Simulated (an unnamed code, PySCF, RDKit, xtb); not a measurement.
**BNHClOF: a search for the lowest isomer**

Only the formula BNHClOF is given (odd number of electrons). Aim: find the structure of lowest free energy at 298.15 K, then its properties.

Plan: many cheap relaxations first (GFN2-xTB), then density-functional screening, relaxation at PBE0-D3(BJ)/pcseg-1, vibrations and a final energy. The numbers are computed, not measured.

6 further runs of the same task are left out: 3 that didn't finish, 3 set aside as unsound or not needed.

**1. Possible bonding patterns**

All bonding patterns within simple valence rules are listed by program: one Lewis structure each, at most two rings and one unusual centre or charged pair. O–O, O–halogen and N–halogen bonds and N–N–N chains are not drawn. That gives 5 candidates.

| label | SMILES | spin |
| --- | --- | --- |
| c257 | F[B@-]1(Cl)[N][OH+]1 | doublet |
| c509 | [O]NB(F)Cl | doublet |
| c870 | [N]=[O+][B@H-](F)Cl | doublet |
| c886 | [NH]OB(F)Cl | doublet |
| c900 | O[N]B(F)Cl | doublet |

Candidates are built by distance geometry, with a force field where one applies, in up to four conformers (letters a to d). 5 starts with atoms placed at random are added, to find patterns that the rules miss.

**2. Search with GFN2-xTB**

All 20 starts are relaxed the same way. One of them, c886a (enumerated, embedded by distance geometry and UFF), in full:

Input file start.xyz:

```xyz
6
c886a
B     -0.296022     2.083237    -0.136902
Cl     0.804944     3.559969    -0.184450
F     -0.249478     1.155621    -1.181888
N     -0.444351     1.195328     1.918969
O     -1.136491     1.922226     1.009175
H     -1.053829     1.075758     2.738183
```

Run with:

```bash
xtb start.xyz --gfn 2 --opt --uhf 1
```

Standard output (excerpt; [...] marks lines left out):

```text
* xtb version 6.7.1
[...]
          :  # basis functions                  27          :
[...]
          :  # electrons                        29          :
[...]
          :  Hamiltonian                  GFN2-xTB          :
[...]
          :  net charge                          0          :
          :  unpaired electrons                  1          :
[...]
   *** convergence criteria satisfied after 14 iterations ***
[...]
   *** GEOMETRY OPTIMIZATION CONVERGED AFTER 31 ITERATIONS ***
[...]
   *** convergence criteria satisfied after 3 iterations ***
[...]
         ::                     SUMMARY                     ::
         :::::::::::::::::::::::::::::::::::::::::::::::::::::
         :: total energy             -17.997705413894 Eh    ::
         :: gradient norm              0.000538768627 Eh/a0 ::
         :: HOMO-LUMO gap              4.648962381847 eV    ::
         ::.................................................::
         :: SCC energy               -18.055155570487 Eh    ::
         :: -> isotropic ES            0.063110908722 Eh    ::
         :: -> anisotropic ES         -0.004098655960 Eh    ::
         :: -> anisotropic XC          0.007340293325 Eh    ::
         :: -> dispersion             -0.002854967524 Eh    ::
         :: repulsion energy           0.057450156593 Eh    ::
         :: add. restraining           0.000000000000 Eh    ::
         :: total charge               0.000000000000 e     ::
         :::::::::::::::::::::::::::::::::::::::::::::::::::::
[...]
        15        1.0000           -0.4075556             -11.0902 (HOMO)
        16                         -0.2367094              -6.4412 (LUMO)
[...]
     #   Z          covCN         q      C6AA      α(0)
     1   5 B        2.345     0.565    19.829     8.515
     2  17 Cl       0.846    -0.162   104.171    15.614
     3   9 F        0.733    -0.236    11.623     4.026
     4   7 N        1.789    -0.163    25.305     7.451
     5   8 O        1.717    -0.182    17.044     5.574
     6   1 H        0.859     0.178     1.224     1.733
[...]
     #   Z sym  total        # sym  WBO       # sym  WBO       # sym  WBO
 ---------------------------------------------------------------------------
     1   5 B    3.361 --     5 O    1.139     2 Cl   1.091     3 F    1.075
     2  17 Cl   1.260 --     1 B    1.091
     3   9 F    1.195 --     1 B    1.075
     4   7 N    2.328 --     5 O    1.236     6 H    0.956
     5   8 O    2.461 --     4 N    1.236     1 B    1.139
     6   1 H    0.968 --     4 N    0.956
 ---------------------------------------------------------------------------
[...]
molecular dipole:
                 x           y           z       tot (Debye)
 q only:       -0.100       0.047       0.481
   full:       -0.112       0.179       0.718       1.903
molecular quadrupole (traceless):
[...]
          | TOTAL ENERGY              -17.997705413894 Eh   |
          | GRADIENT NORM               0.000538768627 Eh/α |
          | HOMO-LUMO GAP               4.648962381847 eV   |
           -------------------------------------------------
[...]
```

**3. The minima found**

20 of the 20 relaxations converged; 6 ended on a minimum already found. 14 distinct structures remain:

| label | start | SMILES after | spin | energy (kcal/mol) | note |
| --- | --- | --- | --- | --- | --- |
| c509c | drawn | [O]NB(F)Cl | doublet | 0.0 |  |
| c509a | drawn | [O]NB(F)Cl | doublet | 1.3 |  |
| c843 | random | [NH]OB(F)Cl | doublet | 2.6 |  |
| c886a | drawn | [NH]OB(F)Cl | doublet | 4.1 |  |
| c886b | drawn | [F][B]1([Cl])[NH][O]1 ‡ | doublet | 4.1 | bonds changed |
| c900c | drawn | O[N]B(F)Cl | doublet | 5.0 |  |
| c900a | drawn | O[N]B(F)Cl | doublet | 7.9 |  |
| c870a | drawn | [F][BH][Cl].[N][O] ‡ | doublet | 43.9 | fell apart |
| c870c | drawn | [F][BH][Cl].[N][O] ‡ | doublet | 43.9 | fell apart |
| c870b | drawn | [N]=[O+][B@H-](F)Cl | doublet | 44.1 |  |
| c184 | random | [NH]B(Cl)OF | doublet | 64.4 |  |
| c650 | random | [BH][N][O].[F][Cl] ‡ | doublet | 86.7 | loosely bound |
| c310 | random | [F][B][Cl].[NH][O] ‡ | doublet | 88.0 | fell apart |
| c088 | random | [F][B][Cl].[N][OH] ‡ | doublet | 119.0 | fell apart |

‡ marks the bonded skeleton alone, with all bonds drawn single: no Lewis structure was assigned that passes a check against the bond lengths.

GFN2-xTB has no spin polarisation, so it can't rank spin states and is rough for open shells.

**4. Screening with a density functional**

A choice of the minima (the low ones first, few conformers of a pattern, up to a cap) and the lowest that fell apart get a single point at r2SCAN-D4/def2-SVP on the tight-binding geometry, and one at HF/STO-3G for comparison. The first, c509c:

Input file input.yaml:

```yaml
crystal:
  periodic: [false, false, false]
  atoms:
    - {symbol: B, position_ang: [0.439545, 2.720839, 0.977395]}
    - {symbol: Cl, position_ang: [1.466806, 3.529095, 2.061427]}
    - {symbol: F, position_ang: [0.856380, 2.357582, -0.233438]}
    - {symbol: "N", position_ang: [-0.915245, 2.380280, 1.276969]}
    - {symbol: O, position_ang: [-1.557083, 2.612029, 2.351896]}
    - {symbol: H, position_ang: [-1.454380, 1.887920, 0.550839]}
basis:
  gaussian:
    orbitals: def2-SVP
magnetization:
  spin_polarized: true
  initial_magnetization: 1
hamiltonian:
  xc: {name: r2SCAN}
  dispersion: d4
scf:
  lower_state_search: off
output:
  orbitals: {seedname: orbitals}
```

Run with:

```bash
dft run input.yaml --threads 1 --pin off --max-ram 2610MiB --events-out events.jsonl --progress --plain --runs-dir runs
```

Standard output (excerpt; [...] marks lines left out):

```text
Warning: RAYON_NUM_THREADS=1 ignored (pool sized by the plan → 1); use --threads N
Functional definition: r2SCAN
  name "r2SCAN"
[...]
870 factors; their error is unknown
[...]
mean field -19457.08336980 eV, -715.0346253554 hartree, gradient 4.6e-6 eV, S^2 0.752921; 0 other end points of the search recorded, 0 dependent functions left out
reference -19457.08337710 eV, -715.0346256236 hartree; 24, 23 occupied and 55, 56 virtual orbitals, 870 factors
Total energy: -19457.11113482 eV, -715.0356457010 hartree
Checks for a lower state left out: stability, starts, cluster_reference, orbital_swaps, neighbouring_geometries, increment
```

Run time: 7.2 s. Hardware: 1 thread of AMD EPYC (Zen 3), shared host.

Relative energies in kcal/mol, each column from its lowest structure that stays in one piece:

| label | SMILES | spin | GFN2-xTB | HF/STO-3G | r2SCAN-D4/def2-SVP |
| --- | --- | --- | --- | --- | --- |
| c509a | [O]NB(F)Cl | doublet | 1.3 | 0.0 | 0.0 |
| c509c | [O]NB(F)Cl | doublet | 0.0 | 2.4 | 0.6 |
| c886a | [NH]OB(F)Cl | doublet | 4.1 | 0.9 | 8.0 |
| c843 | [NH]OB(F)Cl | doublet | 2.6 | 5.4 | 10.3 |
| c886b | [F][B]1([Cl])[NH][O]1 ‡ | doublet | 4.1 | 25.4 | 13.2 |
| c900a | O[N]B(F)Cl | doublet | 7.9 | 31.5 | 22.7 |
| c900c | O[N]B(F)Cl | doublet | 5.0 | 34.6 | 27.2 |
| c870a | [F][BH][Cl].[N][O] ‡ | doublet | 43.9 | 39.6 | 38.2 |

‡ marks the bonded skeleton alone, with all bonds drawn single: no Lewis structure was assigned that passes a check against the bond lengths.

**5. Third filter: density-functional geometries**

5 candidates are relaxed at PBE0-D3(BJ)/pcseg-1 (chosen among the lowest in one piece). The first, c509a:

Input file input.yaml:

```yaml
crystal:
  periodic: [false, false, false]
  atoms:
    - {symbol: B, position_ang: [-0.804481, 1.153571, 0.831376]}
    - {symbol: Cl, position_ang: [-0.631045, 2.724627, 1.498328]}
    - {symbol: F, position_ang: [-1.354739, 0.184868, 1.530570]}
    - {symbol: N, position_ang: [-0.340752, 0.906804, -0.498160]}
    - {symbol: O, position_ang: [-0.400141, -0.200782, -1.124242]}
    - {symbol: H, position_ang: [0.089701, 1.675955, -1.029355]}
basis:
  gaussian:
    orbitals: pcseg-1.json
hamiltonian:
  xc: pbe0
  dispersion: d3bj
magnetization:
  spin_polarized: true
  initial_magnetization: 1
relax:
  f_tol: 0.003
```

The basis set pcseg-1 is read from a file made from the Basis Set Exchange's data (not shown).

Run with:

```bash
dft run input.yaml --threads 1 --pin off --max-ram 2610MiB --events-out events.jsonl --progress --plain --runs-dir runs
```

Standard output (excerpt; [...] marks lines left out):

```text
Warning: RAYON_NUM_THREADS=1 ignored (pool sized by the plan → 1); use --threads N
[...]
Functional definition: PBE0
  name "PBE0"
[...]
850 factors; integrals over basis functions are off by at most 2.7e-4 eV
[...]
mean field -19457.05040907 eV, -715.0334140707 hartree, gradient 1.2e-5 eV, S^2 0.752902; 0 other end points of the search recorded, 0 dependent functions left out
[...]
reference -19457.05042958 eV, -715.0334148247 hartree; 24, 23 occupied and 55, 56 virtual orbitals, 850 factors
relax step   1: F+E_penalty+E_count = -19457.14309759 eV  Δ(F+E_penalty+E_count) = +0.000e0 eV  max|allowed force component| = 1.016e0 eV/Å  Δτ_max = 0.0000 Å  (33 SCF iters, accepted)
[...]
relax step   7: F+E_penalty+E_count = -19457.17337504 eV  Δ(F+E_penalty+E_count) = -3.325e-6 eV  max|allowed force component| = 4.239e-3 eV/Å  Δτ_max = 0.0009 Å  (27 SCF iters, accepted)
[...]
850 factors; integrals over basis functions are off by at most 2.8e-4 eV
[...]
mean field -19457.08090415 eV, -715.0345347445 hartree, gradient 2.2e-5 eV, S^2 0.752861; 1 other end points of the search recorded, 0 dependent functions left out
[...]
reference -19457.08092473 eV, -715.0345355007 hartree; 24, 23 occupied and 55, 56 virtual orbitals, 850 factors
Total energy: -19457.17339609 eV, -715.0379337606 hartree
Atom 0 at    -0.805218     1.144665     0.828635 Å, force     0.000225     0.000026    -0.000582 eV/Å
Atom 1 at    -0.632193     2.746104     1.517021 Å, force    -0.000000     0.000054     0.000072 eV/Å
Atom 2 at    -1.351928     0.165252     1.507583 Å, force    -0.000034    -0.000041     0.000033 eV/Å
Atom 3 at    -0.332236     0.921445    -0.507514 Å, force     0.000059     0.000338     0.000171 eV/Å
Atom 4 at    -0.416914    -0.211766    -1.088889 Å, force    -0.000012    -0.000118    -0.000032 eV/Å
Atom 5 at     0.097033     1.679343    -1.048319 Å, force    -0.000237    -0.000259     0.000339 eV/Å
Dipole moment:     0.157424     0.398376    -0.114087 e Å
```

It took 90 s on 1 thread of AMD EPYC (Zen 3), shared host; peak memory 0.22 GiB.

Energy change by step (eV): 0.0000, -0.0200, -0.0295, -0.0295, -0.0230, -0.0303, -0.0303, -0.0303.

After the run. Bond lengths: B1–Cl2 1.752 Å, B1–F3 1.311 Å, B1–N4 1.435 Å, N4–O5 1.276 Å, N4–H6 1.025 Å. Angles: Cl2–B1–F3 121.4°, Cl2–B1–N4 118.4°, F3–B1–N4 120.2°, B1–N4–O5 122.7°, B1–N4–H6 120.9°, O5–N4–H6 116.3°.

**6. The relaxed candidates**

| label | spin | r2SCAN-D4/def2-SVP (kcal/mol) | PBE0-D3(BJ)/pcseg-1, relaxed (kcal/mol) | time |
| --- | --- | --- | --- | --- |
| c509a | doublet | 0.0 | 0.0 | 90 s |
| c509c | doublet | 0.6 | 0.4 | 76 s |
| c886a | doublet | 8.0 | 7.5 | 87 s |
| c843 | doublet | 10.3 | 10.8 | 93 s |
| c886b | doublet | 13.2 | 13.0 | 2.2 min |

c509a: Bond lengths: B1–Cl2 1.752 Å, B1–F3 1.311 Å, B1–N4 1.435 Å, N4–O5 1.276 Å, N4–H6 1.025 Å. Angles: Cl2–B1–F3 121.4°, Cl2–B1–N4 118.4°, F3–B1–N4 120.2°, B1–N4–O5 122.7°, B1–N4–H6 120.9°, O5–N4–H6 116.3°.

c509c: Bond lengths: B1–Cl2 1.735 Å, B1–F3 1.325 Å, B1–N4 1.436 Å, N4–O5 1.274 Å, N4–H6 1.027 Å. Angles: Cl2–B1–F3 121.5°, Cl2–B1–N4 122.1°, F3–B1–N4 116.4°, B1–N4–O5 124.8°, B1–N4–H6 119.1°, O5–N4–H6 116.1°.

c886a: Bond lengths: B1–Cl2 1.745 Å, B1–F3 1.312 Å, B1–O5 1.371 Å, N4–O5 1.373 Å, N4–H6 1.032 Å. Angles: Cl2–B1–F3 120.7°, Cl2–B1–O5 116.9°, F3–B1–O5 122.4°, B1–O5–N4 115.5°, O5–N4–H6 100.0°.

c843: Bond lengths: B1–Cl2 1.754 Å, B1–F3 1.312 Å, B1–O5 1.363 Å, N4–O5 1.363 Å, N4–H6 1.039 Å. Angles: Cl2–B1–F3 120.2°, Cl2–B1–O5 122.8°, F3–B1–O5 117.0°, B1–O5–N4 125.2°, O5–N4–H6 104.8°.

**7. Vibrations and thermal terms**

The lowest few in one piece go on as finalists (c843, c886b drop out). Harmonic vibrations at PBE0-D3(BJ)/pcseg-1 test each finalist and give the zero-point energy and the thermal terms. The first, c509a:

Input file input.yaml:

```yaml
crystal:
  periodic: [false, false, false]
  atoms:
    - {symbol: B, position_ang: [-0.805218, 1.144665, 0.828635]}
    - {symbol: Cl, position_ang: [-0.632193, 2.746104, 1.517021]}
    - {symbol: F, position_ang: [-1.351928, 0.165252, 1.507583]}
    - {symbol: "N", position_ang: [-0.332236, 0.921445, -0.507514]}
    - {symbol: O, position_ang: [-0.416914, -0.211766, -1.088889]}
    - {symbol: H, position_ang: [0.097033, 1.679343, -1.048319]}
basis:
  gaussian:
    orbitals: pcseg-1.json
magnetization:
  spin_polarized: true
  initial_magnetization: 1
hamiltonian:
  xc: pbe0
  dispersion: d3bj
scf:
  lower_state_search: "off"
phonons: {}
```

The basis set pcseg-1 is read from a file made from the Basis Set Exchange's data (not shown).

Run with:

```bash
dft run input.yaml --threads 1 --pin off --max-ram 2610MiB --events-out events.jsonl --progress --plain --runs-dir runs
```

Standard output (excerpt; [...] marks lines left out):

```text
Warning: RAYON_NUM_THREADS=1 ignored (pool sized by the plan → 1); use --threads N
[... 2 set-up lines as earlier in the session ...]
[...]
850 factors; integrals over basis functions are off by at most 2.8e-4 eV
[...]
mean field -19457.08090826 eV, -715.0345348953 hartree, gradient 6.1e-6 eV, S^2 0.752861; 0 other end points of the search recorded, 0 dependent functions left out
[...]
reference -19457.08092879 eV, -715.0345356498 hartree; 24, 23 occupied and 55, 56 virtual orbitals, 850 factors
[...]
850 factors; integrals over basis functions are off by at most 2.8e-4 eV
mean field -19457.08084514 eV, -715.0345325757 hartree, gradient 1.8e-6 eV, S^2 0.752862; 0 other end points of the search recorded, 0 dependent functions left out
[...]
reference -19457.08086566 eV, -715.0345333300 hartree; 24, 23 occupied and 55, 56 virtual orbitals, 850 factors
[...]
850 factors; integrals over basis functions are off by at most 2.8e-4 eV
[...]
reference -19457.08088437 eV, -715.0345340174 hartree; 24, 23 occupied and 55, 56 virtual orbitals, 850 factors
Total energy: -19457.17340014 eV, -715.0379339095 hartree
Atom 0 at    -0.805218     1.144665     0.828635 Å, force     0.000171    -0.000034    -0.000496 eV/Å
Atom 1 at    -0.632193     2.746104     1.517021 Å, force     0.000003     0.000040     0.000056 eV/Å
Atom 2 at    -1.351928     0.165252     1.507583 Å, force    -0.000028     0.000008     0.000054 eV/Å
Atom 3 at    -0.332236     0.921445    -0.507514 Å, force     0.000099     0.000334     0.000070 eV/Å
Atom 4 at    -0.416914    -0.211766    -1.088889 Å, force    -0.000003    -0.000078    -0.000029 eV/Å
Atom 5 at     0.097033     1.679343    -1.048319 Å, force    -0.000242    -0.000271     0.000345 eV/Å
Dipole moment:     0.157424     0.398376    -0.114088 e Å
Vibrations: 175.60 217.13 328.45 466.28 523.98 667.95 769.87 1136.83 1363.90 1459.44 1529.11 3438.92 cm⁻¹, zero-point energy 0.748706 eV
Checks for a lower state left out: stability, starts, cluster_reference, orbital_swaps, neighbouring_geometries, increment
```

Wall time 3.6 min (1 thread of AMD EPYC (Zen 3), shared host); peak memory 0.17 GiB.

**8. Zero-point energy and free-energy terms**

At 298.15 K and 1 atm, ideal gas, rigid rotor and harmonic oscillator:

| label | SMILES | spin | point group | lowest mode (cm⁻¹) | zero-point (kcal/mol) | G − E (kcal/mol) |
| --- | --- | --- | --- | --- | --- | --- |
| c509a | [O]NB(F)Cl | doublet | Cs | 176 | 17.3 | -1.4 |
| c509c | [O]NB(F)Cl | doublet | Cs | 194 | 17.2 | -1.4 |
| c886a | [NH]OB(F)Cl | doublet | Cs | 132 | 16.4 | -2.4 |

**9. The final energy**

Each finalist gets a single point at CCSD(T)/def2-SVP + MP2/def2-TZVPP - MP2/def2-SVP.

c509a, CCSD(T)/def2-SVP:

input.yaml: that of step 7 with these lines changed.

```diff
@@ -1 +1,4 @@
+basis:
+  gaussian:
+    orbitals: def2-SVP
 crystal:
@@ -9,5 +12,2 @@
     - {symbol: H, position_ang: [0.097033, 1.679343, -1.048319]}
-basis:
-  gaussian:
-    orbitals: pcseg-1.json
 magnetization:
@@ -15,7 +15,6 @@
   initial_magnetization: 1
-hamiltonian:
-  xc: pbe0
-  dispersion: d3bj
+correlation:
+  method: ccsd_t
+  frozen_orbitals: {F: 1, "N": 1, O: 1, Cl: 5, H: 0, B: 1}
 scf:
-  lower_state_search: "off"
-phonons: {}
+  omitted_lower_state_checks: [cluster_reference]
```

Run with:

```bash
dft run input.yaml --threads 1 --pin off --max-ram 2610MiB --events-out events.jsonl --progress --plain --runs-dir runs
```

Standard output (excerpt; [...] marks lines left out):

```text
Warning: RAYON_NUM_THREADS=1 ignored (pool sized by the plan → 1); use --threads N
Functional definition: HF
  name "HF"
[...]
753 factors; integrals over basis functions are off by at most 1.0e-3 eV
[...]
mean field -19408.35264519 eV, -713.2438042569 hartree, gradient 2.4e-6 eV, S^2 0.758980; 2 other end points of the search recorded, 0 dependent functions left out
9 core orbitals not correlated: weight in the atoms' cores, before any rotation towards them, 1.000 or more for the frozen orbitals, at most 0.000 for the correlated occupied ones
reference -19408.35264519 eV, -713.2438042569 hartree; 15, 14 occupied and 55, 56 virtual orbitals, 753 factors
second order -19.26740137 eV of doubles, -0.00000000 eV of singles
cycle   1  -19.61279089 eV  change   -3.5e-1 eV  update   1.0e-1
[...]
cycle  10  -20.21614679 eV  change    2.2e-5 eV  update   2.5e-5
perturbative correction -0.48876839 eV, -0.0179619072 hartree
Total energy: -19429.05756037 eV, -714.0046958555 hartree
Checks for a lower state left out: cluster_reference
```

Wall time 43 s (1 thread of AMD EPYC (Zen 3), shared host); peak memory 0.48 GiB.

**10. c509a at MP2/def2-TZVPP**

input.yaml: that of step 9 with these lines changed.

```diff
@@ -1,4 +1 @@
-basis:
-  gaussian:
-    orbitals: def2-SVP
 crystal:
@@ -12,2 +9,5 @@
     - {symbol: H, position_ang: [0.097033, 1.679343, -1.048319]}
+basis:
+  gaussian:
+    orbitals: def2-TZVPP
 magnetization:
@@ -16,5 +16,3 @@
 correlation:
-  method: ccsd_t
+  method: mp2
   frozen_orbitals: {F: 1, "N": 1, O: 1, Cl: 5, H: 0, B: 1}
-scf:
-  omitted_lower_state_checks: [cluster_reference]
```

Run with:

```bash
dft run input.yaml --threads 1 --pin off --max-ram 2610MiB --events-out events.jsonl --progress --plain --runs-dir runs
```

Standard output:

```text
Warning: RAYON_NUM_THREADS=1 ignored (pool sized by the plan → 1); use --threads N
[... 2 set-up lines as earlier in the session ...]
  exchange = exact_x
  correlation = 0
1140 factors; integrals over basis functions are off by at most 7.4e-4 eV
mean field evaluation 1: about -19417.8219 eV, gradient 2.6e1 eV
mean field evaluation 2: about -19417.8263 eV, gradient 2.6e1 eV
mean field evaluation 4: about -19420.7833 eV, gradient 3.4e0 eV
mean field evaluation 8: about -19421.0752 eV, gradient 3.2e-1 eV
mean field evaluation 16: about -19420.8784 eV, gradient 2.5e0 eV
mean field -19421.07788868 eV, -713.7114483294 hartree, gradient 4.1e-6 eV, S^2 0.763422; 2 other end points of the search recorded, 0 dependent functions left out
9 core orbitals not correlated: weight in the atoms' cores, before any rotation towards them, 1.000 or more for the frozen orbitals, at most 0.000 for the correlated occupied ones
reference -19421.07788868 eV, -713.7114483294 hartree; 15, 14 occupied and 156, 157 virtual orbitals, 1140 factors
second order -25.24896126 eV of doubles, -0.00000000 eV of singles
Total energy: -19446.32684994 eV, -714.6393305414 hartree
```

Wall time 23 s (1 thread of AMD EPYC (Zen 3), shared host); peak memory 0.42 GiB.

(Part 1 of 2 ends here.)
